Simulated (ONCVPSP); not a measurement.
# Gallium: generating and testing an ONCV potential

Aim: build the potential from the settings below, then test how well it stands in for the atom: other configurations, scattering, ghost states and the plane-wave cutoff that it needs.

Method: ONCVPSP 4.0.1.1 (patched build), PBE, scalar-relativistic.

### Step 1. Settings

Typed settings, in words:

```
element                 : gallium (Ga, Z = 31)
type                    : optimised norm-conserving Vanderbilt (ONCV)
frozen core             : [Ne] 3s2
valence charge          : 19
reference configuration : 3p6 3d10 4s2 4p1
partial waves           : 4s: rc 2.00 bohr, ncon 3, nbas 6, qcut 4.2 1/bohr, 2 projectors, debl 1.5 Ha; 3p+4p: rc 1.35 bohr, ncon 5, nbas 9, qcut 12.5 1/bohr, 2 projectors; 3d: rc 1.30 bohr, ncon 3, nbas 7, qcut 9.8 1/bohr, 2 projectors, debl 2.9 Ha
local potential         : polynomial inside 0.95 bohr (lpopt 5, dvloc0 0 Ha)
core correction         : polynomial model core, fcfact 0.5
```

The outer shells as boxes (Hund's rule for the drawing; the calculation is spin-unpolarised):

```
[Ne] core
3s [↑↓]
3p [↑↓][↑↓][↑↓]
3d [↑↓][↑↓][↑↓][↑↓][↑↓]
4s [↑↓]
4p [↑ ][  ][  ]
```

An earlier all-electron run gives the scale for the radii.

All-electron outer shells of the reference configuration (PBE, scalar-relativistic, ld1.x):

```tsv
shell	level (eV)	outermost node (bohr)	outermost maximum (bohr)
2p	-1098.84	–	0.15
3s	-148.13	0.27	0.56
3p	-98.86	0.24	0.56
3d	-19.15	–	0.53
4s	-8.95	0.81	1.90
4p	-2.58	0.87	2.53
```

### Step 2. Generation

Contents of Ga.dat:

```
# ATOM AND REFERENCE CONFIGURATION
# atsym  z   nc   nv     iexc    psfile
  Ga 31.00    4    4        4      upf
#
#   n    l    f
    1    0    2.00
    2    0    2.00
    2    1    6.00
    3    0    2.00
    3    1    6.00
    3    2   10.00
    4    0    2.00
    4    1    1.00
#
# PSEUDOPOTENTIAL AND OPTIMIZATION
# lmax
    2
#
#   l,   rc,      ep,       ncon, nbas, qcut
    0    2.00    0.00    3    6    4.20
    1    1.35    0.00    5    9   12.50
    2    1.30    0.00    3    7    9.80
#
# LOCAL POTENTIAL
# lloc, lpopt,  rc(5),   dvloc0
    4    5    0.95    0.00
#
# VANDERBILT-KLEINMAN-BYLANDER PROJECTORs
# l, nproj, debl
    0    2    1.50
    1    2    3.30
    2    2    2.90
#
# MODEL CORE CHARGE
# icmod, fcfact, rcfact
    1    0.50    0.00
#
# LOG DERIVATIVE ANALYSIS
# epsh1, epsh2, depsh
   -5.00    5.00    0.04
#
# OUTPUT GRID
# rlmax, drl
    6.00    0.01
#
# TEST CONFIGURATIONS
# ncnf
    4
# nvcnf
#   n    l    f
    4
    3    1    6.00
    3    2   10.00
    4    0    2.00
    4    1    0.00
#
    4
    3    1    6.00
    3    2   10.00
    4    0    1.00
    4    1    0.00
#
    4
    3    1    6.00
    3    2   10.00
    4    0    0.00
    4    1    0.00
#
    4
    3    1    6.00
    3    2   10.00
    4    0    0.00
    4    1    3.00
#
```

On the command line:

```sh
$ oncvpsp.x < Ga.dat > Ga.out
```

Output in Ga.out (without the consistency checks and plot data):

```text
ONCVPSP  (Optimized Norm-Conservinng Vanderbilt PSeudopotential)
scalar-relativistic version 4.0.1.1, modified

#   n    l    f        energy (Ha)
    1    0    2.00    -3.7594425E+02
    2    0    2.00    -4.6389588E+01
    2    1    6.00    -4.0381495E+01
    3    0    2.00    -5.4435284E+00
    3    1    6.00    -3.6330117E+00
    3    2   10.00    -7.0391502E-01
    4    0    2.00    -3.2885947E-01
    4    1    1.00    -9.4783800E-02

Reference configufation results
  iterations    31
  all-electron total energy (Ha)   -1.94393780D+03

Begin loop to  construct optimized pseudo wave functions
and semi-local pseudopoentials for all angular momenta

   Wellstate for l =  0  n =  5
     eigenvalue =   1.1711
     asymptotic potential =   1.6711
     half-point radius =  3.1179

Calculating optimized projector #   1

 for l=   0

    Fraction of norm inside rc  0.405160
    Optimizing pswf for qcut=   4.20 a_B^-1,  ecut=   8.81 Ha
    Residual kinetic energy error=  7.35D-05 Ha

    Energy error per electron        Cutoff
         Ha          eV             Ha
         0.01000     0.27211        4.51
         0.00100     0.02721        6.66
         0.00010     0.00272        8.85
         0.00001     0.00027       22.76

Calculating optimized projector #   2

 for l=   0

    Fraction of norm inside rc  0.241999
    Optimizing pswf for qcut=   4.20 a_B^-1,  ecut=   8.81 Ha
    Residual kinetic energy error=  1.21D-04 Ha

    Energy error per electron        Cutoff
         Ha          eV             Ha
         0.01000     0.27211        6.22
         0.00100     0.02721        7.61
         0.00010     0.00272        9.29
         0.00001     0.00027       25.11

Calculating optimized projector #   1

 for l=   1

    Fraction of norm inside rc  0.976169
    Optimizing pswf for qcut=  12.49 a_B^-1,  ecut=  78.02 Ha
    Residual kinetic energy error=  3.61D-08 Ha

    Energy error per electron        Cutoff
         Ha          eV             Ha
         0.01000     0.27211       40.59
         0.00100     0.02721       50.48
         0.00010     0.00272       58.82
         0.00001     0.00027       65.80

Calculating optimized projector #   2

 for l=   1

    Fraction of norm inside rc  0.033048
    Optimizing pswf for qcut=  12.49 a_B^-1,  ecut=  78.02 Ha
    Residual kinetic energy error=  9.09D-09 Ha

    Energy error per electron        Cutoff
         Ha          eV             Ha
         0.01000     0.27211       25.94
         0.00100     0.02721       38.47
         0.00010     0.00272       49.47
         0.00001     0.00027       58.65

   Wellstate for l =  2  n =  5
     eigenvalue =   2.1961
     asymptotic potential =   2.6961
     half-point radius =  3.2356

Calculating optimized projector #   1

 for l=   2

    Fraction of norm inside rc  0.874060
    Optimizing pswf for qcut=   9.80 a_B^-1,  ecut=  48.01 Ha
    Residual kinetic energy error=  5.38D-04 Ha

    Energy error per electron        Cutoff
         Ha          eV             Ha
         0.01000     0.27211       39.96
         0.00100     0.02721       46.19
         0.00010     0.00272      118.55

Calculating optimized projector #   2

 for l=   2

    Fraction of norm inside rc  0.077060
    Optimizing pswf for qcut=   9.80 a_B^-1,  ecut=  48.01 Ha
    Residual kinetic energy error=  1.07D-03 Ha

    Energy error per electron        Cutoff
         Ha          eV             Ha
         0.01000     0.27211       40.15
         0.00100     0.02721       48.53
         0.00010     0.00272      132.37
         0.00001     0.00027      196.45

Construct Vanderbilt / Kleinmman-Bylander projectors

B matrix Hermiticity error, ll=   0
   1   2    9.9979E-05

  Orthonormal projector coefficients  8.7269E+00  6.1404E-01

B matrix Hermiticity error, ll=   1
   1   2    3.0691E-04

  Orthonormal projector coefficients -1.9025E+00 -2.2655E-01

B matrix Hermiticity error, ll=   2
   1   2   -3.4176E-04

  Orthonormal projector coefficients -8.5384E+00 -3.8159E+00

Model core correction analysis
  based on d2Exc/dn_idn_j

d2excae - all-electron derivatives

   -4.082554D-02   -3.209153D-02   -2.608978D-03   -9.707517D-04
   -3.209775D-02   -3.043958D-02   -4.960959D-03   -1.635429D-03
   -2.708419D-03   -5.514460D-03   -1.243575D-02   -4.440010D-03
   -1.033646D-03   -2.043080D-03   -5.400407D-03   -2.001098D-03

d2excps - pseudofunction derivatives with no core correction

   -4.948652D-02   -3.421614D-02   -2.124900D-03   -1.311406D-03
   -3.422243D-02   -3.334844D-02   -5.013288D-03   -1.553857D-03
   -2.224890D-03   -5.570211D-03   -1.234738D-02   -4.402708D-03
   -1.374703D-03   -1.964051D-03   -5.369259D-03   -2.029160D-03

rms 2nd derivative error    2.413924E-03

Polynomial model core charge

d2excps - pseudofunction derivatives with core correction

   -4.112373D-02   -3.108451D-02   -2.046065D-03   -1.065397D-03
   -3.109061D-02   -3.102185D-02   -4.896091D-03   -1.485871D-03
   -2.145440D-03   -5.449575D-03   -1.217490D-02   -4.341413D-03
   -1.128258D-03   -1.893512D-03   -5.301864D-03   -1.994370D-03

rms 2nd derivative error    4.506093E-04

Pseudoatom total energy -191.754486

Diagnostic tests using Vanderbilt-Kleinman-Bylander pseudopotentials
  1 or more projectors used as specified by nproj input data

   l    rcore       rmatch      e in        delta e   norm test  slope test

   0   2.0056193   2.0665143  -0.3288595   0.0000116   1.0000405   1.0002666
   0   2.0056193   2.0665143   1.1711405   0.0000059   1.0001665   1.0001665

   1   1.3513933   1.3924246  -3.6330117  -0.0000512   1.0003306   1.0003076
   1   1.3513933   1.3924246  -0.0947838   0.0000032   1.0000302   1.0000378

   2   1.3037487   1.3433333  -0.7039150  -0.0002005   1.0000132   0.9998943
   2   1.3037487   1.3433333   2.1960850  -0.0003790   1.0003800   1.0003800

 Testing for bound ghosts
   n   l    E NL Schr. Eq   E Basis Diag.   E Cutoff

       0                       -2.072488     31.11  WARNING - GHOST(-)
   1   0       -0.328848       -0.325333     31.11

   2   1       -3.633063       -3.633063    217.65
   3   1       -0.094781        0.061841    217.65

   3   2       -0.704116       -0.703158    152.26

 Testing for highly-localized positive-energy ghosts
       l    <radius>/rc     E Basis Diag.   E Cutoff

Test configuration 0

   n   l     f        eae           eps        diff
   1   0  2.0000 -375.94425129
   2   0  2.0000  -46.38958798
   2   1  6.0000  -40.38149478
   3   0  2.0000   -5.44352838
   3   1  6.0000   -3.63301169   -3.63306293   -5.12D-05
   3   2 10.0000   -0.70391502   -0.70411556   -2.01D-04
   4   0  2.0000   -0.32885947   -0.32884784    1.16D-05
   4   1  1.0000   -0.09478380   -0.09478061    3.19D-06

    Total energies and differences
      AE_ref= -1.94393780D+03  AE_tst= -1.94393780D+03  dif=  0.00D+00
      PS_ref= -1.91754486D+02  PS_tst= -1.91754486D+02  dif=  8.30D-12
      PSP excitation error= -8.30D-12

Test configuration 1

   n   l     f        eae           eps        diff
   1   0  2.0000 -376.25088414
   2   0  2.0000  -46.69347132
   2   1  6.0000  -40.68571976
   3   0  2.0000   -5.74784119
   3   1  6.0000   -3.93746457   -3.93878885   -1.32D-03
   3   2 10.0000   -1.00775638   -1.00857377   -8.17D-04
   4   0  2.0000   -0.60019325   -0.60007986    1.13D-04

    Total energies and differences
      AE_ref= -1.94393780D+03  AE_tst= -1.94372876D+03  dif=  2.09D-01
      PS_ref= -1.91754486D+02  PS_tst= -1.91545428D+02  dif=  2.09D-01
      PSP excitation error= -2.13D-05

Test configuration 2

   n   l     f        eae           eps        diff
   1   0  2.0000 -376.70002363
   2   0  2.0000  -47.13262576
   2   1  6.0000  -41.12570041
   3   0  2.0000   -6.19075951
   3   1  6.0000   -4.38038008   -4.37860404    1.78D-03
   3   2 10.0000   -1.44638641   -1.44704435   -6.58D-04
   4   0  1.0000   -0.95804225   -0.95854148   -4.99D-04

    Total energies and differences
      AE_ref= -1.94393780D+03  AE_tst= -1.94295231D+03  dif=  9.85D-01
      PS_ref= -1.91754486D+02  PS_tst= -1.90768754D+02  dif=  9.86D-01
      PSP excitation error= -2.41D-04

Test configuration 3

psatom: WARNING lschvkbb convergence error n,l,iter=   3   1   4
ea(ii),et,emin,emax -1.031093E-01 -1.134202E-01 -1.134202E-01 -1.134202E-01
run_config: WARNING for fully non-local PS atom, stg. 1
 WARNING no output for configuration 4

Test configuration 4

   n   l     f        eae           eps        diff
   1   0  2.0000 -376.08068860
   2   0  2.0000  -46.51936368
   2   1  6.0000  -40.51148954
   3   0  2.0000   -5.57917813
   3   1  6.0000   -3.76853753   -3.76066144    7.88D-03
   3   2 10.0000   -0.83539303   -0.83400437    1.39D-03
   4   1  3.0000   -0.14769095   -0.14770532   -1.44D-05

    Total energies and differences
      AE_ref= -1.94393780D+03  AE_tst= -1.94344641D+03  dif=  4.91D-01
      PS_ref= -1.91754486D+02  PS_tst= -1.91262002D+02  dif=  4.92D-01
      PSP excitation error= -1.09D-03
```

It took 5.3 s on 1 thread of Neoverse-N1, shared host.

Partial waves on a coarse radial grid (AE all-electron, PS pseudo):

```
r (bohr)   3d AE   3d PS    4s AE   4s PS
   0.100  0.1437  0.0148   0.1309  0.0101
   0.200  0.5079  0.1084   0.1352  0.0229
   0.300  0.8298  0.3167  -0.0983  0.0408
   0.400  1.0207  0.6125  -0.2702  0.0654
   0.500  1.0927  0.9188  -0.3138  0.0979
   0.600  1.0836  1.1484  -0.2572  0.1386
   0.700  1.0283  1.2450  -0.1439  0.1870
   0.800  0.9507  1.2062  -0.0078  0.2419
   0.900  0.8652  1.0722   0.1298  0.3016
   1.000  0.7795  0.9016   0.2575  0.3641
   1.100  0.6978  0.7451   0.3694  0.4269
   1.200  0.6222  0.6298   0.4636  0.4878
   1.300  0.5532  0.5532   0.5402  0.5445
   1.400  0.4911  0.4911   0.6002  0.5950
   1.500  0.4355  0.4355   0.6454  0.6375
   1.600  0.3860  0.3860   0.6775  0.6709
   1.700  0.3420  0.3420   0.6984  0.6945
   1.800  0.3030  0.3030   0.7097  0.7081
   1.900  0.2684  0.2684   0.7129  0.7126
   2.000  0.2378  0.2378   0.7093  0.7093
   2.100  0.2107  0.2107   0.7003  0.7002
   2.200  0.1867  0.1867   0.6867  0.6867
   2.300  0.1654  0.1654   0.6695  0.6695
   2.400  0.1466  0.1465   0.6495  0.6495
   2.500  0.1299  0.1298   0.6274  0.6274
   2.600  0.1151  0.1150   0.6038  0.6038
```

Densities times 4π (e/bohr³); a dash where the program caps the true core:

```
r (bohr)  pseudo valence  true core  model core
   0.100           7.098          –       516.7
   0.300           47.83      158.2       135.7
   0.500           71.12       17.6        17.6
   0.700           49.93      6.448       6.448
   0.900           20.48      1.854       1.854
   1.100           6.708     0.4692      0.4692
   1.300           2.735     0.1129      0.1129
   1.500           1.422    0.02669     0.02669
   1.700          0.8543   0.006272    0.006272
   1.900          0.5642   0.001477    0.001477
   2.100           0.392  0.0003494   0.0003494
   2.300          0.2802    8.3e-05     8.3e-05
   2.500          0.2035  1.977e-05   1.977e-05
```

### Step 3. The configuration tests of the same run

1 test gave no usable energy difference (3p6 3d10 4s0 4p0).

Energies count from the reference configuration 3p6 3d10 4s2 4p1; the error is all-electron less pseudo.

| valence configuration | charge | ΔE all-electron (eV) | error AE − PS (meV) |
| --- | --- | --- | --- |
| 3p6 3d10 4s2 4p0 | +1 | 5.688 | -0.6 |
| 3p6 3d10 4s1 4p0 | +2 | 26.817 | -6.6 |
| 3p6 3d10 4s0 4p3 | 0 | 13.372 | -30 |

### Step 4. Does it scatter like the atom?

Taken from the files of the generation run. The phase is arctan(r·R′/R) of the radial function R, unwrapped, with energies in Ha. A pole is an energy at which the radial function vanishes at the test radius. The pseudo phase is shifted by a multiple of π to meet the all-electron one at the reference energy. Levels narrower than the energy grid can be missing from the poles. The last column is the largest difference on the grid between −0.5 and +0.5 Ha.

| channel | radius (bohr) | reference (Ha) | poles AE | poles PS | window around the reference with phases within 0.05 rad (Ha) | largest difference near zero (rad) |
| --- | --- | --- | --- | --- | --- | --- |
| s | 2.03 | -0.33 | 1.24 | -2.04, 1.24 | -2.0 to 3.5 | 0.000 |
| p | 1.37 | -0.09 | -3.36 | -3.36 | the whole range | 0.000 |
| d | 1.32 | -0.70 | -0.12 | -0.12 | the whole range | 0.000 |

Phases (rad) along the scan:

```
E (Ha)    d AE    d PS    p AE    p PS
 -4.96   1.250   1.250   1.097   1.098
 -4.48   1.225   1.225   0.896   0.896
 -4.00   1.194   1.194  -0.200  -0.200
 -3.52   1.153   1.153  -1.460  -1.460
 -3.04   1.095   1.095  -1.693  -1.693
 -2.56   1.004   1.004  -1.797  -1.797
 -2.08   0.838   0.838  -1.873  -1.873
 -1.60   0.448   0.448  -1.946  -1.946
 -1.12  -0.512  -0.512  -2.029  -2.030
 -0.64  -1.262  -1.262  -2.138  -2.138
 -0.16  -1.557  -1.556  -2.293  -2.293
  0.32  -1.718  -1.717  -2.530  -2.530
  0.80  -1.843  -1.843  -2.894  -2.894
  1.28  -1.971  -1.971  -3.361  -3.361
  1.76  -2.133  -2.134  -3.778  -3.778
  2.24  -2.374  -2.375  -4.060  -4.060
  2.72  -2.761  -2.761  -4.239  -4.239
  3.20  -3.293  -3.291  -4.357  -4.357
  3.68  -3.767  -3.764  -4.440  -4.440
  4.16  -4.069  -4.064  -4.501  -4.501
  4.64  -4.251  -4.246  -4.548  -4.548
```

### Step 5. Plane-wave cutoff and ghosts

Read off the output, the cutoffs (Ha) at which the residual kinetic energy of the hardest occupied pseudo-wave falls to 1 and 0.1 mHa per electron: 50 Ha and 119 Ha.

The program's own ghost test: GHOST(-) flagged for s at -56.4 eV; no localised positive-energy state flagged.

Cutoff (Ha) at which the first wave of each channel reaches a given error (Ha per electron):

```
  error     s     p      d
1.0e-02   4.5  40.6   40.0
3.2e-03   5.6  46.0   43.0
1.0e-03   6.7  50.5   46.2
3.2e-04   7.6  54.9   61.0
1.0e-04   8.9  58.8  118.6
3.2e-05  13.8  62.4  168.2
```

### Step 6. Results

| quantity | value |
| --- | --- |
| cutoffs for 1 and 0.1 mHa per electron, occupied waves | 50 Ha and 119 Ha |
| bound ghosts | s at -56.40 eV |
| GHOST(+) flags | none at low energy |
| largest test error (AE − PS) | -30 meV, for 3p6 3d10 4s0 4p3 (1 test unsolved) |
| largest phase difference near zero energy, channels read | 0.000 rad |
| rms error of d²Exc/dn², without and with the model core | 2.41 and 0.45 mHa |

**Reading.** It has a bound ghost (s), a state that the atom doesn't have, and that rules the file out. The worst unpolarised test, 3p6 3d10 4s0 4p3, is off by 30 meV on 13.4 eV; by total energies transferability rates as fair where solved. Of the tests 1 gave no usable energy difference, which is a warning in itself. The potential is hard: the looser tolerance needs 50 Ha. Near zero energy the phases of the channels with partial waves agree within 0.001 rad. The pseudo curves have a pole with no partner nearby in the atom's: s at -2.04 Ha. All of this concerns the isolated atom, not yet a solid.
